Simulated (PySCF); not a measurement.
**C2Br2ClF3 (1,2-dibromo-1-chloro-1,2,2-trifluoroethane) at 6 levels**

We compute a comparison of 6 runs (BHLYP/def2-SVP, BLYP/def2-SVP, M06-L/def2-SVP, PBE/def2-SVP, r2SCAN/def2-SVP, wB97X/def2-SVP) of C2Br2ClF3 (1,2-dibromo-1-chloro-1,2,2-trifluoroethane). The job is set up through a Python script.

Program for the calculation: PySCF 2.14.0.

1 further run of the same task is left out (set aside as unsound or not needed).

## 1. Starting point

C2Br2ClF3: 8 atoms, total charge 0, spin state singlet. SMILES: `FC(F)(Br)C(F)(Cl)Br`. The coordinates come from a PBE0-D4/def2-TZVP relaxation. This is one conformer, not always the lowest.

Bond lengths: F1–C2 1.326 Å, C2–F3 1.331 Å, C2–Br4 1.934 Å, C2–C5 1.557 Å, C5–F6 1.335 Å, C5–Cl7 1.757 Å, C5–Br8 1.930 Å. Some angles: F1–C2–F3 108.5°, F1–C2–Br4 109.7°, F1–C2–C5 110.0°, F3–C2–Br4 108.5°, F3–C2–C5 108.6°, Br4–C2–C5 111.6°, C2–C5–F6 108.3°, C2–C5–Cl7 108.7°, C2–C5–Br8 110.9°, F6–C5–Cl7 109.1°.

## 2. A single-point energy at BHLYP/def2-SVP (run 1)

run.py reads:

```python
from pyscf import gto, dft

system = gto.Mole()
system.atom = [
    ('F', (1.440980, -0.785080, -0.610140)),
    ('C', (0.269680, -0.172910, -0.723600)),
    ('F', (0.428570, 0.902220, -1.492400)),
    ('Br', (-1.003130, -1.353320, -1.576460)),
    ('C', (-0.228110, 0.288980, 0.677250)),
    ('F', (-1.415590, 0.880830, 0.526460)),
    ('Cl', (0.916370, 1.453740, 1.325780)),
    ('Br', (-0.408780, -1.214470, 1.873090)),
]
system.charge = 0
system.basis = 'def2-svp'
system.spin = 0
system.verbose = 3
system.max_memory = 1860
system.build()

calc0 = dft.RKS(system)
calc0.xc = 'bhandhlyp'
calc0.conv_tol = 1e-10
calc0.grids.level = 5
calc0.kernel()
if not calc0.converged:
    calc0 = calc0.newton().run(calc0.mo_coeff, calc0.mo_occ)

e_final = calc0.e_tot
print('E(%s) = %.9f' % ('BHLYP', e_final))
```

The run is started by

```bash
$ OMP_NUM_THREADS=1 python run.py
```

Standard output:

```text
converged SCF energy = -5982.98210313843
E(BHLYP) = -5982.982103138
```

Wall time 53 s (1 thread of Intel Xeon at 2.70GHz, shared host); peak memory 1.1 GiB.

## 3. A single-point energy at BLYP/def2-SVP (run 2)

start.xyz reads:

```xyz
8
C2Br2ClF3
F      1.440980    -0.785080    -0.610140
C      0.269680    -0.172910    -0.723600
F      0.428570     0.902220    -1.492400
Br    -1.003130    -1.353320    -1.576460
C     -0.228110     0.288980     0.677250
F     -1.415590     0.880830     0.526460
Cl     0.916370     1.453740     1.325780
Br    -0.408780    -1.214470     1.873090
```

calc.py reads:

```python
from pyscf import gto, dft

mol = gto.M(
    atom='start.xyz',
    verbose=4,
    spin=0,
    basis='def2-svp',
    max_memory=1860,
)

ks = dft.RKS(mol, xc='blyp')
ks.grids.level = 5
ks.conv_tol = 1e-10
ks.kernel()
if not ks.converged:
    ks = ks.newton().run(ks.mo_coeff, ks.mo_occ)

e_final = ks.e_tot
print('Final energy', e_final)
```

The run is started by

```bash
$ OMP_NUM_THREADS=1 python calc.py
```

Standard output:

```text
PySCF version 2.14.0

[... 82 lines left out ...]
converged SCF energy = -5983.16073775729
Final energy -5983.160737757291
```

Wall time 69 s (1 thread of Intel Xeon at 2.70GHz, shared host); peak memory 1.1 GiB.

Runs 3 to 5 aren't shown in full; the table further down has their settings and results.

## 4. A single-point energy at wB97X/def2-SVP (run 6)

start.xyz is that of step 3.

job.py reads:

```python
from pyscf import gto, dft

system = gto.M(
    atom='start.xyz',
    verbose=3,
    spin=0,
    max_memory=1860,
    basis='def2-svp',
)

calc0 = dft.RKS(system, xc='wb97x')
calc0.grids.level = 5
calc0.conv_tol = 1e-10
calc0.kernel()
if not calc0.converged:
    calc0 = calc0.newton().run(calc0.mo_coeff, calc0.mo_occ)

etot = calc0.e_tot
print(f'total energy: {etot:.8f} hartree')
```

The run is started by

```bash
$ OMP_NUM_THREADS=1 python job.py
```

Standard output:

```text
converged SCF energy = -5983.14472623472
total energy: -5983.14472623 hartree
```

Wall time 93 s (1 thread of Intel Xeon at 2.70GHz, shared host); peak memory 1.1 GiB.

## 5. The series

```csv
run,level,energy (Eh),dipole moment (D),HOMO energy (eV),LUMO energy (eV),wall time
1,BHLYP/def2-SVP,-5982.982103,0.71,-9.70,0.09,53 s
2,BLYP/def2-SVP,-5983.160738,0.38,-6.79,-1.77,69 s
3,M06-L/def2-SVP,-5982.937107,0.58,-7.55,-1.88,1.7 min
4,PBE/def2-SVP,-5981.850558,0.35,-7.04,-1.97,70 s
5,r2SCAN/def2-SVP,-5982.966652,0.41,-7.52,-1.96,1.8 min
6,wB97X/def2-SVP,-5983.144726,0.59,-10.88,1.25,93 s
```

## 6. Results

```
            quantity           value
 run 6: total energy  -5983.14473 Eh
run 6: dipole moment          0.59 D
  run 6: HOMO energy       -10.88 eV
  run 6: LUMO energy         1.25 eV
run 6: HOMO–LUMO gap        12.13 eV
```

The dipole moment (its size) runs from 0.35 D (PBE/def2-SVP) to 0.71 D (BHLYP/def2-SVP). The HOMO–LUMO gap runs from 5.02 eV (BLYP/def2-SVP) to 12.13 eV (wB97X/def2-SVP). Totals of different functionals can't be ranked against each other. All runs together took 8.2 min, the longest 1.8 min.
